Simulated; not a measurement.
# BaB5: from a guess to a relaxed structure

The task: take a trial cell of BaB5 to zero force and stress.

Method: DFT PBE, scalar-relativistic, plane waves, PAW.

### Step 1. The system as given

It takes space group P6/mmm (No. 191, hexagonal). The conventional cell has a = 4.792 Å, b = 4.792 Å, c = 4.000 Å, α = 90.00°, β = 90.00°, γ = 120.00°. Ba (site symmetry 6/mmm) is surrounded by 18 B at 2.77 to 3.12 Å. B (site symmetry -6m2) has 9 B at 2.43 to 2.77 Å and 3 Ba at 2.77 Å as nearest neighbours. B (site symmetry mmm) is surrounded by 8 B at 2.40 to 2.43 Å and 4 Ba at 3.12 Å.

Structure file:

```cif
data_structure
_symmetry_space_group_name_H-M 'P 1'
_symmetry_Int_Tables_number 1
_cell_length_a 4.7916
_cell_length_b 4.7916
_cell_length_c 3.9999
_cell_angle_alpha 90.000
_cell_angle_beta 90.000
_cell_angle_gamma 120.000
_cell_volume 79.53
loop_
_atom_site_label
_atom_site_type_symbol
_atom_site_fract_x
_atom_site_fract_y
_atom_site_fract_z
_atom_site_occupancy
Ba1 Ba 0.00000 0.00000 0.00000 1
B1 B 0.33333 0.66667 0.00000 1
B2 B 0.66667 0.33333 0.00000 1
B3 B 0.50000 0.00000 0.50000 1
B4 B 0.50000 0.50000 0.50000 1
B5 B 0.00000 0.50000 0.50000 1
```

A structure generator made this guess: species swapped into a database cell of DyRh5 (P6/mmm, No. 191), with Ba on the Dy sites and B on the Rh sites. Its size is a rough estimate.

### Step 2. A first look at the guess

Contents of input.yaml:

```yaml
crystal:
  lattice:
    - [4.79164561, 0.0, 0.0]
    - [-2.39582281, 4.14968683, 0.0]
    - [0.0, 0.0, 3.99986921]
  atoms:
    - { symbol: Ba, position: [0.0, 0.0, 0.0] }
    - { symbol: B, position: [0.33333333, 0.66666667, 0.0] }
    - { symbol: B, position: [0.66666667, 0.33333333, 0.0] }
    - { symbol: B, position: [0.5, 0.0, 0.5] }
    - { symbol: B, position: [0.5, 0.5, 0.5] }
    - { symbol: B, position: [0.0, 0.5, 0.5] }
basis:
  ecutwfc: 420
kpoints:
  mp_grid: { grid: [6, 6, 4] }
hamiltonian:
  xc: pbe
scf:
  occupations: { method: gaussian, width: 0.1 }
  lower_state_search: "off"
output:
  forces: true
  stress: true
  eigenvalues: true
```

On the command line:

```console
> dft run input.yaml --threads 1 --pin off --max-ram 2048MiB --backend cpu --events-out ev --progress --plain --runs-dir out
```

Standard output, shortened:

```text
[...]
SCF converged after 6 iterations
Free energy (F): -6718.761226 eV
[...]
E sigma→0 (E₀):  -6718.758249 eV
Entropy (-TS):   -0.005954 eV (-0.992 meV/atom)
Fermi energy:    8.805015 eV
[...]
--- Forces (eV/Å), atoms counted from 1 ---
  atom   1  Ba     0.00000000     0.00000000     0.00000000
  atom   2  B     -0.00000000     0.00000000     0.00000000
  atom   3  B      0.00000000    -0.00000000     0.00000000
  atom   4  B      0.00000000     0.00000000     0.00000000
  atom   5  B     -0.00000000     0.00000000     0.00000000
  atom   6  B      0.00000000    -0.00000000     0.00000000
[...]
--- Stress (GPa, compression-positive) ---
       -4.899759       0.000000       0.000000
        0.000000      -4.899759       0.000000
        0.000000       0.000000     -32.533763
  P = ⅓ Tr σ = -14.1111 GPa (-141.111 kbar)
--- Band table (eV; the first three rows and the last of 21) ---
  k-point 0: bands = ["-17.3960", "-3.1478", "-3.1478", "-2.5457", "-2.1078", "2.6189", "3.6971", "3.6971", "5.1860", "5.2578", "7.7941", "7.7941", "9.7321", "10.2394", "10.8526", "10.8526", "10.8712", "10.8712", "12.9132"]
[...]
```

Run time: 2.5 s. Hardware: 1 thread of Intel Xeon Platinum 8259CL at 2.50GHz (Skylake/Cascade Lake), shared host; peak memory 0.4 GiB.

Read-out: pressure -14.1 GPa, largest force 0.00 eV/Å, gap on this mesh none (metal). A cheap, loose relaxation comes first.

### Step 3. Rough relaxation on the coarse mesh

input.yaml, as its differences from that of step 2:

```diff
@@ -25 +25,6 @@
   eigenvalues: true
+relax:
+  adjacent_minimum: "off"
+  f_tol: 0.04
+  max_steps: 70
+  cell: { stress_tol: 0.4 }
```

On the command line:

```console
> dft run input.yaml --threads 1 --pin off --max-ram 2048MiB --backend cpu --events-out ev --progress --plain --runs-dir out
```

Standard output:

```text
Warning: RAYON_NUM_THREADS=1 ignored (pool sized by the plan → 1); use --threads N
Engine: dft, x86_64-unknown-linux-gnu
Pseudopotentials: kind: paw
Pseudopotential: Ba, paw, valence charge 10, recommended cutoff 420 eV (normal), Ba.paw
Pseudopotential: B, paw, valence charge 3, recommended cutoff 420 eV (normal), B.paw
Functional definition: PBE
  parameter kappa = 0.804
  parameter beta = 0.06672455060314922
  exchange = pbe_x(kappa = kappa, mu = beta*pi^2/3)
  correlation = pbe_c(beta = beta)
Crystal: 6 atoms, lattice volume = 79.533 Å³
Basis set: ecut = 420 eV, 1561 PW (Γ), exchange–correlation on 72×72×54 points (8 copies of the dense FFT grid, shifted against one another)
Bands: 19, of which v1, the nominal top of the filled ones, is band 13 counted from 1 (12 counted from 0)
Symmetry: 24 space group operations
Space group: P6/mmm (ITA 191), of the structure as read, at distance tolerance 4.3e-5 Å
k-points: 21 of 144
Non-local potential: Ba, projectors of the file, l = 0: 3, l = 1: 2, l = 2: 2, l = 3: 2
Non-local potential: B, projectors of the file, l = 0: 2, l = 1: 2, l = 2: 1
PAW form: soft (Blöchl's): semilocal exchange-correlation on the pseudo side does not see the compensation charge
PAW one-centre angular grid: Ba, 194 points (default); XC on 64 Gauss nodes
PAW one-centre angular grid: B, 110 points (default); XC on 64 Gauss nodes
Initial density: superposition of atomic densities (neutral atoms: chi_scale 0, normalization atom), corrected by the library's trained network
Initial wavefunctions: pseudopotential atomic-orbital guess
Functional: x = pbe(κ = 0.804, μ = 0.2195149727645171), c = pbe(β = 0.06672455060314922)
SCF iter   1: F=—  HF=-6718.761820 eV  |F-HF|=—  |Δ(HF+E_count)|=         —  Δρ=2.06e-3  dr2=4.08e-3  ethr=1.77e-3  ⟨swp⟩=6.0  Hψ=2201  notcnv=0
preconditioner: auto → Resta (q_TF=auto, 2.250 Å⁻¹)  ε∞=6.1  [insulator: Δε(μ)=0.211 eV  Ē_g=8.804 eV  σ=0.100 eV  W_gap=0.84  n_scr=20 (ndim 8)  ℏωp=20.0 eV  f_vac=0.000  D(μ)=1.16/eV (n_scr^D=8)  ε∞_Penn≈6.1]
SCF iter   2: F=—  HF=-6718.761023 eV  |F-HF|=—  |Δ(HF+E_count)|=   7.98e-4  Δρ=1.18e-3  dr2=1.52e-3  ethr=1.63e-5  ⟨swp⟩=2.2  Hψ=720  notcnv=0  defer=1
SCF iter   3: F=—  HF=-6718.761219 eV  |F-HF|=—  |Δ(HF+E_count)|=   1.96e-4  Δρ=3.43e-4  dr2=1.63e-4  ethr=6.09e-6  ⟨swp⟩=2.0  Hψ=575  notcnv=0  defer=1
SCF iter   4: F=—  HF=-6718.761221 eV  |F-HF|=—  |Δ(HF+E_count)|=   2.51e-6  Δρ=1.20e-4  dr2=1.39e-5  ethr=6.53e-7  ⟨swp⟩=2.1  Hψ=517  notcnv=0  defer=1
SCF iter   5: F=—  HF=-6718.761226 eV  |F-HF|=—  |Δ(HF+E_count)|=   4.27e-6  Δρ=3.45e-5  dr2=1.70e-6  ethr=5.57e-8  ⟨swp⟩=2.0  Hψ=595  notcnv=0  defer=1
SCF iter   6: F=-6718.761226 eV  HF=-6718.761226 eV  |F-HF|=2.33e-10  |Δ(HF+E_count)|=   5.43e-7  Δρ=5.90e-6  dr2=3.91e-8  ethr=4.00e-10  ⟨swp⟩=7.4  Hψ=2058  notcnv=0
SCF 1 converged in 6 iterations: F = -6718.761226 eV  dr2 = 3.91e-8
relax step   1: F+E_penalty+E_count = -6718.76122615 eV  Δ(F+E_penalty+E_count) = +0.000e0 eV  max|allowed force component| = 4.626e-17 eV/Å  Δτ_max = 0.0000 Å  P = -14.111 GPa  Ω = 79.533 Å³  (6 SCF iters, dr2 threshold 1.00e-7 eV, accepted)
Crystal: 6 atoms, lattice volume = 74.715 Å³
Basis set: ecut = 420 eV, 1423 PW (Γ), exchange–correlation on 72×72×54 points (8 copies of the dense FFT grid, shifted against one another)
Initial density: handed on by an earlier stage of this run
Initial wavefunctions: those handed on with the density
iter 1 solved again at ethr=5.26e-5 eV; its pass at ethr=3.10e-3 eV (dr2=1.31e-2 eV) is discarded
SCF iter   1: F=—  HF=-6719.579889 eV  |F-HF|=—  |Δ(HF+E_count)|=         —  Δρ=4.02e-3  dr2=1.35e-2  ethr=5.26e-5  ⟨swp⟩=2.0  Hψ=2865  notcnv=0
preconditioner: auto → Kerker (q_TF=auto, 2.273 Å⁻¹)  [metal: Δε(μ)=0.077 eV  Ē_g=9.102 eV  σ=0.100 eV  W_gap=0.40  n_scr=20 (ndim 8)  ℏωp=20.6 eV  f_vac=0.000  D(μ)=1.73/eV (n_scr^D=8)]
SCF iter   2: F=—  HF=-6719.577667 eV  |F-HF|=—  |Δ(HF+E_count)|=   2.22e-3  Δρ=2.29e-3  dr2=3.98e-3  ethr=5.26e-5  ⟨swp⟩=1.0  Hψ=400  notcnv=0
SCF iter   3: F=—  HF=-6719.576808 eV  |F-HF|=—  |Δ(HF+E_count)|=   8.59e-4  Δρ=4.00e-4  dr2=1.54e-4  ethr=1.59e-5  ⟨swp⟩=2.0  Hψ=590  notcnv=0
SCF iter   4: F=—  HF=-6719.576788 eV  |F-HF|=—  |Δ(HF+E_count)|=   1.99e-5  Δρ=8.30e-5  dr2=6.54e-6  ethr=6.16e-7  ⟨swp⟩=2.3  Hψ=642  notcnv=0
SCF iter   5: F=-6719.576789 eV  HF=-6719.576789 eV  |F-HF|=1.24e-8  |Δ(HF+E_count)|=   9.51e-7  Δρ=1.70e-5  dr2=3.68e-7  ethr=2.40e-9  ⟨swp⟩=7.3  Hψ=2266  notcnv=0
the search or the solves at the SCF's close seem to have found levels that the self-consistency loop had missed (the run counts 1). By its estimate they hold under 1e-12 electrons; where the run keeps them, the occupations were computed again with them
SCF 2 converged in 5 iterations: F = -6719.576789 eV  dr2 = 3.68e-7
relax step   2: F+E_penalty+E_count = -6719.57678936 eV  Δ(F+E_penalty+E_count) = -8.156e-1 eV  max|allowed force component| = 1.357e-16 eV/Å  Δτ_max = 0.0000 Å  P = -12.816 GPa  Ω = 74.715 Å³  energy of the carried Pulay correction = +2.968e-3 eV  (5 SCF iters, dr2 threshold 6.00e-7 eV, accepted)
Crystal: 6 atoms, lattice volume = 70.775 Å³
Basis set: ecut = 420 eV, 1327 PW (Γ), exchange–correlation on 72×72×54 points (8 copies of the dense FFT grid, shifted against one another)
iter 1 solved again at ethr=8.35e-5 eV; its pass at ethr=3.10e-3 eV (dr2=2.09e-2 eV) is discarded
SCF iter   1: F=—  HF=-6720.350740 eV  |F-HF|=—  |Δ(HF+E_count)|=         —  Δρ=4.77e-3  dr2=2.13e-2  ethr=8.35e-5  ⟨swp⟩=2.1  Hψ=2973  notcnv=0
preconditioner: auto → none  [metal: Δε(μ)=0.092 eV  Ē_g=9.414 eV  σ=0.100 eV  W_gap=0.49  n_scr=8 (ndim 8)  ℏωp=21.2 eV  f_vac=0.000  D(μ)=1.75/eV (n_scr^D=8)]
SCF iter   2: F=—  HF=-6720.346196 eV  |F-HF|=—  |Δ(HF+E_count)|=   4.54e-3  Δρ=1.95e-3  dr2=1.88e-3  ethr=8.35e-5  ⟨swp⟩=2.7  Hψ=643  notcnv=0
SCF iter   3: F=—  HF=-6720.345980 eV  |F-HF|=—  |Δ(HF+E_count)|=   2.17e-4  Δρ=8.11e-4  dr2=2.92e-4  ethr=7.51e-6  ⟨swp⟩=1.2  Hψ=428  notcnv=0
SCF iter   4: F=—  HF=-6720.345956 eV  |F-HF|=—  |Δ(HF+E_count)|=   2.33e-5  Δρ=4.57e-5  dr2=1.67e-6  ethr=1.17e-6  ⟨swp⟩=1.6  Hψ=482  notcnv=0
iter 5 did not close the SCF: its close was put off for the readings that it lacked (scf_convergence_deferred on its scf_iter line)
SCF iter   5: F=-6720.345956 eV  HF=-6720.345956 eV  |F-HF|=5.82e-8  |Δ(HF+E_count)|=   2.55e-7  Δρ=1.58e-5  dr2=1.57e-7  ethr=6.70e-9  ⟨swp⟩=2.0  Hψ=655  notcnv=0
SCF iter   6: F=-6720.345956 eV  HF=-6720.345956 eV  |F-HF|=2.75e-9  |Δ(HF+E_count)|=   6.52e-9  Δρ=4.05e-6  dr2=4.88e-9  ethr=6.27e-10  ⟨swp⟩=4.5  Hψ=1992  notcnv=0
the search or the solves at the SCF's close seem to have found levels that the self-consistency loop had missed (the run counts 1). By its estimate they hold under 1e-12 electrons; where the run keeps them, the occupations were computed again with them
SCF 3 converged in 6 iterations: F = -6720.345956 eV  dr2 = 4.88e-9
relax step   3: F+E_penalty+E_count = -6720.34595616 eV  Δ(F+E_penalty+E_count) = -7.692e-1 eV  max|allowed force component| = 1.249e-16 eV/Å  Δτ_max = 0.0000 Å  P = -10.504 GPa  Ω = 70.775 Å³  energy of the carried Pulay correction = +5.489e-3 eV  (6 SCF iters, dr2 threshold 6.00e-7 eV, accepted)
[... from here on, the SCF cycles and remarks between the steps are left out ...]
relax step   4: F+E_penalty+E_count = -6721.10124929 eV  Δ(F+E_penalty+E_count) = -7.553e-1 eV  max|allowed force component| = 8.481e-17 eV/Å  Δτ_max = 0.0000 Å  P = -8.045 GPa  Ω = 67.311 Å³  energy of the carried Pulay correction = +7.790e-3 eV  (6 SCF iters, dr2 threshold 6.00e-7 eV, accepted)
relax step   5: F+E_penalty+E_count = -6721.69607948 eV  Δ(F+E_penalty+E_count) = -5.948e-1 eV  max|allowed force component| = 2.159e-17 eV/Å  Δτ_max = 0.0000 Å  P = -3.305 GPa  Ω = 64.032 Å³  energy of the carried Pulay correction = +1.007e-2 eV  (6 SCF iters, dr2 threshold 6.00e-7 eV, accepted)
relax step   6: F+E_penalty+E_count = -6722.14182165 eV  Δ(F+E_penalty+E_count) = -4.457e-1 eV  max|allowed force component| = 1.002e-16 eV/Å  Δτ_max = 0.0000 Å  P = +1.348 GPa  Ω = 61.698 Å³  energy of the carried Pulay correction = +1.166e-2 eV  (6 SCF iters, dr2 threshold 6.00e-7 eV, accepted)
relax step   7: F+E_penalty+E_count = -6722.21778163 eV  Δ(F+E_penalty+E_count) = -7.596e-2 eV  max|allowed force component| = 9.714e-17 eV/Å  Δτ_max = 0.0000 Å  P = +4.174 GPa  Ω = 60.845 Å³  energy of the carried Pulay correction = +1.200e-2 eV  (6 SCF iters, dr2 threshold 6.00e-7 eV, accepted)
relax step   8: F+E_penalty+E_count = -6722.28801600 eV  Δ(F+E_penalty+E_count) = -7.023e-2 eV  max|allowed force component| = 2.621e-17 eV/Å  Δτ_max = 0.0000 Å  P = -0.246 GPa  Ω = 62.427 Å³  energy of the carried Pulay correction = +1.084e-2 eV  (6 SCF iters, dr2 threshold 6.00e-7 eV, accepted)
relax step   9: F+E_penalty+E_count = -6722.29239899 eV  Δ(F+E_penalty+E_count) = -4.383e-3 eV  max|allowed force component| = 1.696e-17 eV/Å  Δτ_max = 0.0000 Å  P = -0.044 GPa  Ω = 62.376 Å³  energy of the carried Pulay correction = +1.085e-2 eV  (6 SCF iters, dr2 threshold 6.00e-7 eV, accepted)
relax step  10: F+E_penalty+E_count = -6722.29250445 eV  Δ(F+E_penalty+E_count) = -1.055e-4 eV  max|allowed force component| = 1.696e-17 eV/Å  Δτ_max = 0.0000 Å  P = +0.006 GPa  Ω = 62.362 Å³  energy of the carried Pulay correction = +1.085e-2 eV  (6 SCF iters, dr2 threshold 4.08e-7 eV, accepted)
Basis set: ecut = 420 eV, 1251 PW (Γ), exchange–correlation on 72×72×40 points (8 copies of the dense FFT grid, shifted against one another)
Initial wavefunctions: pseudopotential atomic-orbital guess (no wavefunctions were taken with the density)
iter 1 solved again at ethr=2.88e-6 eV; its pass at ethr=3.10e-3 eV (dr2=7.19e-4 eV) is discarded
SCF iter   1: F=—  HF=-6722.291334 eV  |F-HF|=—  |Δ(HF+E_count)|=         —  Δρ=2.22e-4  dr2=2.83e-6  ethr=2.88e-6  ⟨swp⟩=2.1  Hψ=3288  notcnv=0
eigensolver tolerance schedule: the retry pair's looser diagonalisation over-reported the residual by 252.73 of it (diagonalisation noise at 0.31 of the residual, at the tolerance the schedule requests for it); recorded, not acted on — ethr = c·dr2/N_el stays at c = 1.0e-1
preconditioner: auto → none  [insulator: Δε(μ)=0.160 eV  Ē_g=10.143 eV  σ=0.100 eV  W_gap=0.71  n_scr=8 (ndim 8)  ℏωp=22.6 eV  f_vac=0.000  D(μ)=1.06/eV (n_scr^D=6)  ε∞_Penn≈5.9]
SCF iter   2: F=—  HF=-6722.291318 eV  |F-HF|=—  |Δ(HF+E_count)|=   1.60e-5  Δρ=1.13e-4  dr2=7.45e-7  ethr=1.13e-8  ⟨swp⟩=2.3  Hψ=635  notcnv=0
iter 3 did not close the SCF: its close was put off for the readings that it lacked (scf_convergence_deferred on its scf_iter line)
SCF iter   3: F=-6722.291324 eV  HF=-6722.291324 eV  |F-HF|=3.82e-11  |Δ(HF+E_count)|=   6.43e-6  Δρ=2.49e-6  dr2=2.94e-9  ethr=2.98e-9  ⟨swp⟩=2.0  Hψ=637  notcnv=0
iter 4 did not close the SCF: its close was put off for the readings that it lacked (scf_convergence_deferred on its scf_iter line)
SCF iter   4: F=-6722.291324 eV  HF=-6722.291324 eV  |F-HF|=2.78e-10  |Δ(HF+E_count)|=  3.98e-10  Δρ=8.72e-7  dr2=1.41e-10  ethr=1.18e-11  ⟨swp⟩=2.0  Hψ=649  notcnv=0
iter 5 did not close the SCF: its close was put off for the readings that it lacked (scf_convergence_deferred on its scf_iter line)
SCF iter   5: F=-6722.291324 eV  HF=-6722.291324 eV  |F-HF|=4.55e-12  |Δ(HF+E_count)|=  3.01e-10  Δρ=1.83e-7  dr2=1.16e-11  ethr=1.00e-12  ⟨swp⟩=2.5  Hψ=653  notcnv=0
SCF iter   6: F=-6722.291324 eV  HF=-6722.291324 eV  |F-HF|=9.09e-13  |Δ(HF+E_count)|=  7.28e-12  Δρ=2.77e-8  dr2=2.63e-13  ethr=1.00e-12  ⟨swp⟩=1.9  Hψ=988  notcnv=0
SCF 11 converged in 6 iterations: F = -6722.291324 eV  dr2 = 2.63e-13
relax step  11: F+E_penalty+E_count = -6722.29132410 eV  Δ(F+E_penalty+E_count) = +1.180e-3 eV  max|allowed force component| = 3.701e-17 eV/Å  Δτ_max = 0.0000 Å  P = -0.021 GPa  Ω = 62.362 Å³  stress off target by 1.27e-1 GPa  SCF on the basis re-selected at this cell (its energy is not comparable with the rows above)  (6 SCF iters)
basis re-selected at this cell: Δ(F+E_penalty+E_count) = +1.180e-3 eV, ΔP = -0.027 GPa vs the last step (what re-selecting the basis moved, of the pressure what is left beyond the Pulay correction that the steps carried, after the strain that the cell walked since its last selection, with what the two solves' SCF thresholds leave and, on support functions, any second-order correction that the steps lacked; it is no measure of the basis error at this ecutwfc). The dense FFT grid was sized anew with the basis: this SCF ran on 36×36×20 points, the steps before it on 36×36×27, so part of this shift can come from that change (see relax.cell in the input reference). This SCF's stress stands 1.27e-1 GPa from its target on what of the cell is left free (relax.cell.stress_tol is 4.00e-1 GPa) and its largest allowed force component is 3.70e-17 eV/Å (relax.f_tol is 4.00e-2 eV/Å): within both
SCF converged after 6 iterations
Free energy (F): -6722.291324 eV
Harris-Foulkes:  -6722.291324 eV  (|F-HF|=9.09e-13)
Internal energy: -6722.286046 eV  (E = F + TS)
E sigma→0 (E₀):  -6722.288685 eV
Entropy (-TS):   -0.005278 eV (-0.880 meV/atom)
Fermi energy:    12.181806 eV
--- Per-component energies (eV) ---
  E_band       = 87.991577
  E_kinetic    = 395.611205
  E_local      = -155.724739  (includes V_loc(G=0)·N_el)
  E_nonlocal   = 119.450577
  E_hartree    = 50.587680
  E_xc         = -326.283167
  E_vxc        = -323.747041  (∫ρ·V_xc dr)
  E_paw        = -5618.481654  (= ΣΔE_a)
  E_vpaw       = -48.773774  (= ΣTr[D̂ρ^β])
  E_aug_tail   = -0.000011  (compensation charges beyond the density's cutoff)
  E_ewald      = -1187.445938
  E_smearing   = -0.005278  (= −TS)
  E_closure    = 0.000000  (closes the sum)
  Σ components = -6722.291324   (vs F -6722.291324, Δ=0.00e0)
--- Forces (eV/Å), atoms counted from 1 ---
  atom   1  Ba     0.00000000     0.00000000     0.00000000
  atom   2  B     -0.00000000    -0.00000000     0.00000000
  atom   3  B      0.00000000     0.00000000     0.00000000
  atom   4  B      0.00000000     0.00000000     0.00000000
  atom   5  B     -0.00000000     0.00000000     0.00000000
  atom   6  B      0.00000000    -0.00000000     0.00000000
  max |Σ_I F_I| component: 3.15e-30 eV/Å
--- Stress (GPa, compression-positive) ---
        0.032666      -0.000000       0.000000
       -0.000000       0.032666       0.000000
        0.000000       0.000000      -0.126975
  P = ⅓ Tr σ = -0.0205 GPa (-0.205 kbar)
--- Band table (eV; the first three rows and the last of 21) ---
  k-point 0: bands = ["-15.1805", "-1.0492", "-1.0492", "-0.6984", "2.6164", "3.3065", "4.4987", "4.4987", "10.4961", "10.4961", "10.5271", "12.8771", "15.3699", "15.9154", "15.9154", "16.1548", "16.1548", "16.3317", "18.6796"]
  k-point 1: bands = ["-14.6363", "-1.0987", "-0.4286", "-0.4286", "0.5879", "4.0833", "5.3279", "5.3279", "7.0613", "9.9578", "9.9578", "11.5710", "12.3399", "12.3399", "14.4197", "14.4197", "16.9705", "18.0051", "19.3232"]
  k-point 2: bands = ["-13.9642", "-3.3354", "0.3713", "0.3713", "2.9509", "2.9961", "5.5051", "7.0545", "7.0545", "8.4952", "8.4952", "8.5941", "9.1219", "9.1219", "15.0441", "15.0441", "17.9221", "18.1565", "18.1565"]
  k-point 20: bands = ["-13.9397", "-3.1524", "-0.2838", "-0.2838", "3.0805", "3.0805", "5.6222", "5.6222", "7.2833", "8.7429", "9.9932", "9.9932", "12.4563", "12.4563", "14.4027", "15.0082", "15.5871", "15.5871", "16.4465"]
--- Relaxed structure (10 steps of the walk, 10 accepted, 1 SCFs on fresh bases) ---
  F+E_penalty+E_count = -6722.29132410 eV   max|allowed force component| = 3.701e-17 eV/Å   (the final SCF, on the basis selected at the relaxed cell)
  cell:  # Å, volume = 62.3620 Å³
    - [4.9724065605182055, 2.995651855614472e-9, 0.0]
    - [-2.486203282853413, 4.3062303978553444, 0.0]
    - [0.0, 0.0, 2.912436423767048]
  atoms:
    - { symbol: Ba, position: [1.3227462351230311e-34, 2.227508009420364e-34, 0.0] }
    - { symbol: B, position: [0.33333333333333326, 0.6666666666666665, 0.0] }
    - { symbol: B, position: [0.6666666666666665, 0.3333333333333333, 0.0] }
    - { symbol: B, position: [0.5, 0.0, 0.4999999999999999] }
    - { symbol: B, position: [0.4999999999999999, 0.49999999999999994, 0.4999999999999999] }
    - { symbol: B, position: [0.0, 0.5, 0.4999999999999999] }
```

Run time: 30 s. Hardware: 1 thread of Intel Xeon Platinum 8259CL at 2.50GHz (Skylake/Cascade Lake), shared host; peak memory 0.43 GiB.

Relaxation path:

```
step  energy from step 1 (eV/cell)  largest force component (eV/Å)  pressure (GPa)  volume (Å³)
   1                        0.0000                          0.0000          -14.11        79.53
   2                       -0.8156                          0.0000          -12.82        74.71
   3                       -1.5847                          0.0000          -10.50        70.78
   4                       -2.3400                          0.0000           -8.05        67.31
   5                       -2.9349                          0.0000           -3.30        64.03
   6                       -3.3806                          0.0000            1.35        61.70
   7                       -3.4566                          0.0000            4.17        60.85
   8                       -3.5268                          0.0000           -0.25        62.43
   9                       -3.5312                          0.0000           -0.04        62.38
  10                       -3.5313                          0.0000            0.01        62.36
  11                       -3.5301                          0.0000           -0.02        62.36
```

Step 1 is the start. Step 11 repeats the geometry before it on a plane-wave basis chosen anew for that cell, so its energy need not be comparable with the rows above.

|  | before | after | change |
| --- | --- | --- | --- |
| a (Å) | 4.792 | 4.972 | +3.8 % |
| b (Å) | 4.792 | 4.972 | +3.8 % |
| c (Å) | 4.000 | 2.912 | -27.2 % |
| volume (Å³/atom) | 13.26 | 10.39 | -21.6 % |
| shortest distance (Å) | 2.396 | 2.045 | -14.7 % |
| space group (0.01 Å) | P6/mmm | P6/mmm | same |

The run keeps the 24 symmetry operations of the start, so it could not have lowered the symmetry.

[end of part 1 of 3]
